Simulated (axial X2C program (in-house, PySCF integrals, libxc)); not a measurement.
# A two-component session on FlS⁺: EOM-IP-CCSD levels

Wanted for FlS⁺: EOM-IP-CCSD levels, at the two-component level.

Computed with an in-house X2C program for linear molecules on PySCF integrals. Level: two-component X2C with atomic mean-field terms, Fl dyall-cv3z, S dyall-av3z.

All values are calculated.

## (1) Input

File task.json:

```json
{"zs": [114, 16], "q": 1, "bas": ["dyall-cv3z", "dyall-av3z"], "r0": 2.37, "eom": "ip", "rq": 0, "thr": -2.0, "nmax": 95, "grid": [1, 0.96, 1.045, 0.92, 1.09, 1.15]}
```

Keys: zs atomic numbers; q charge; bas basis sets; r0 starting distance in Å; eom kind of EOM run; thr threshold in hartree for freezing inner shells (an s shell follows its p shell); nmax most natural virtual spinors; grid distances as factors.

Started as:

```console
> python soeom_b.py task.json out
```

Nuclei are Gaussian, cores are contracted, and the Gaunt term is on.

## (2) EOM-IP-CCSD at 2.419 Å

The scan is centred on the PBE0 minimum at charge 0, found in a step that isn't shown, not on the typed r0.

Reference: the closed shell FlS; 20 electrons correlated and 110 frozen, 88 virtual spinors; roots sought by Ω: 1/2: 4, 3/2: 3, 5/2: 1.

Output:

```text
two-component X2C + atomic mean field  HF
basis functions 244  fitting functions 1225  grid points 5082
iter        total energy     max residual
   1     -50019.198118127     1.57e+01
   2     -50022.170928873     3.78e-02
   3     -50022.181417180     1.29e-02
   4     -50022.184832994     4.13e-03
   5     -50022.185258782     1.42e-03
   6     -50022.185453625     6.74e-04
   7     -50022.185595102     3.58e-04
   8     -50022.185627188     1.36e-04
   9     -50022.185630739     8.33e-05
  10     -50022.185631589     5.51e-05
  11     -50022.185632223     3.14e-05
  12     -50022.185632477     1.08e-05
  13     -50022.185632512     1.83e-06
  14     -50022.185632513     4.97e-07
converged
one-electron -67819.63686377  Coulomb 18223.42086309  exact exchange -758.33435497  xc functional 0.00000000  nuclear repulsion 399.01580517  atomic mean-field constant -66.65108205
correlated 20  virtual 248  natural virtual 88  E(MP2) -0.626377654  MP2 remainder -0.065283275
iter   CCSD correlation   residual
   1     -0.528674398   1.63e-01
   2     -0.543871607   6.40e-02
   3     -0.547242848   3.04e-02
   4     -0.547232910   1.34e-02
   5     -0.547457466   7.24e-03
   6     -0.547523221   3.89e-03
   7     -0.547544928   2.34e-03
   8     -0.547589450   1.29e-03
   9     -0.547552284   6.16e-04
  10     -0.547561677   2.37e-04
  11     -0.547556849   9.84e-05
  12     -0.547558091   3.76e-05
  13     -0.547558290   1.44e-05
  14     -0.547558312   6.07e-06
  15     -0.547558300   2.36e-06
(T) -0.018551922  T1 0.0335  D1 0.0921  max T2 0.085
EOM-IP-CCSD roots
2*Omega      energy/Eh   energy/eV  one-particle weight
    1       0.32835506      8.9350      0.916
    1       0.38859189     10.5741      0.953
    1       0.53462983     14.5480      0.000
    1       0.53853324     14.6542      0.000
    3       0.32621528      8.8768      0.911
    3       0.53904476     14.6682      0.000
    3       0.55159884     15.0098      0.000
    5       0.55071882     14.9858      0.000
```

T1 in the output is the amplitude norm over the root of the electron number; divide by √2 for the Lee–Taylor value.

```tsv
Ω	vertical IE (eV)	above lowest (cm⁻¹)	spinor	weight
3/2	8.877	0	91% S pπ	0.91
1/2	8.935	470	71% S pπ, 15% S pσ	0.92
1/2	10.574	13690	37% Fl pπ, 26% Fl pσ, 24% S pσ	0.95
```

Run time: 20 s. Hardware: 1 thread of Arm Neoverse V2, shared host; peak memory 1.3 GiB.

## (3) EOM-IP-CCSD at 2.322 Å

```tsv
Ω	vertical IE (eV)	above lowest (cm⁻¹)	spinor	weight
3/2	8.975	0	89% S pπ	0.92
1/2	8.978	20	69% S pπ, 16% S pσ	0.92
1/2	10.742	14250	36% Fl pπ, 25% Fl pσ, 23% S pσ	0.95
```

It took 21 s on 1 thread of Arm Neoverse V2, shared host; peak memory 1.3 GiB.

## (4) EOM-IP-CCSD at 2.528 Å

```tsv
Ω	vertical IE (eV)	above lowest (cm⁻¹)	spinor	weight
3/2	8.813	0	93% S pπ	0.90
1/2	8.904	730	72% S pπ, 15% S pσ, 6% Fl pπ	0.90
1/2	10.393	12740	38% Fl pπ, 28% Fl pσ, 25% S pσ	0.95
```

Run time: 22 s. Hardware: 1 thread of Arm Neoverse V2, shared host; peak memory 1.4 GiB.

## (5) EOM-IP-CCSD at 2.225 Å

```tsv
Ω	vertical IE (eV)	above lowest (cm⁻¹)	spinor	weight
1/2	9.019	0	65% S pπ, 16% S pσ, 7% Fl pσ	0.93
3/2	9.105	690	87% S pπ, 6% Fl pπ	0.93
1/2	10.924	15360	35% Fl pπ, 23% Fl pσ, 21% S pσ	0.96
```

Run time: 21 s. Hardware: 1 thread of Arm Neoverse V2, shared host; peak memory 1.4 GiB.

## (6) EOM-IP-CCSD at 2.637 Å

```tsv
Ω	vertical IE (eV)	above lowest (cm⁻¹)	spinor	weight
3/2	8.805	0	95% S pπ	0.88
1/2	8.900	770	71% S pπ, 15% S pσ, 9% Fl pπ	0.89
1/2	10.216	11380	39% Fl pπ, 28% Fl pσ, 25% S pσ	0.94
```

Wall time 22 s (1 thread of Arm Neoverse V2, shared host); peak memory 1.4 GiB.

## (7) EOM-IP-CCSD at 2.782 Å

```tsv
Ω	vertical IE (eV)	above lowest (cm⁻¹)	spinor	weight
3/2	8.884	0	97% S pπ	0.84
1/2	8.939	450	65% S pπ, 16% Fl pπ, 14% S pσ	0.87
1/2	10.008	9060	37% Fl pπ, 28% S pσ, 28% Fl pσ	0.92
```

Run time: 23 s. Hardware: 1 thread of Arm Neoverse V2, shared host; peak memory 1.4 GiB.

## (8) Curves of the states

Energies in eV from the lowest point of the lowest state; states are followed by energy order within each Ω.

```tsv
R (Å)	(1)Ω=3/2	(1)Ω=1/2	(2)Ω=1/2
2.225	0.5868	0.5009	2.4052
2.322	0.2003	0.2029	1.9668
2.419	0.0212	0.0794	1.7185
2.528	0.0000	0.0905	1.5799
2.637	0.1152	0.2105	1.5267
2.782	0.4094	0.4647	1.5329
```

Constants where two fits of the minimum agree (masses 289.000 and 31.972 u; curves that fail this test are left out):

```tsv
state	Te (cm⁻¹)	Re (Å)	ωe (cm⁻¹)
(1)Ω=3/2	0	2.486	351
(1)Ω=1/2	630	2.462	332
```

## (9) Outcome

| quantity | value |
| --- | --- |
| lowest root at 2.419 Å | Ω = 3/2, 8.877 eV |
| next root with a one-particle weight over 0.6 | Ω = 1/2, about 470 cm⁻¹ higher |
| T1 of the reference | 0.024 |
| lowest state, Re and ωe | 2.486 Å, 351 cm⁻¹ |

What this shows: The two lowest roots lie 470 cm⁻¹ apart, inside the method's error for states of unlike make-up: unless they are components of one term, their order isn't settled. Removing an electron from the reference determinant of FlS costs 8.88 eV and empties a spinor of 91% S pπ. Errors of 0.1 to 0.3 eV are usual at this size, and roots led by higher excitations are left out, as are roots with a one-particle weight under 0.6, so the list is incomplete, and low states of that kind can be missing. The bond is 0.054 Å longer than in the closed-shell reference at CCSD (2.432 Å).
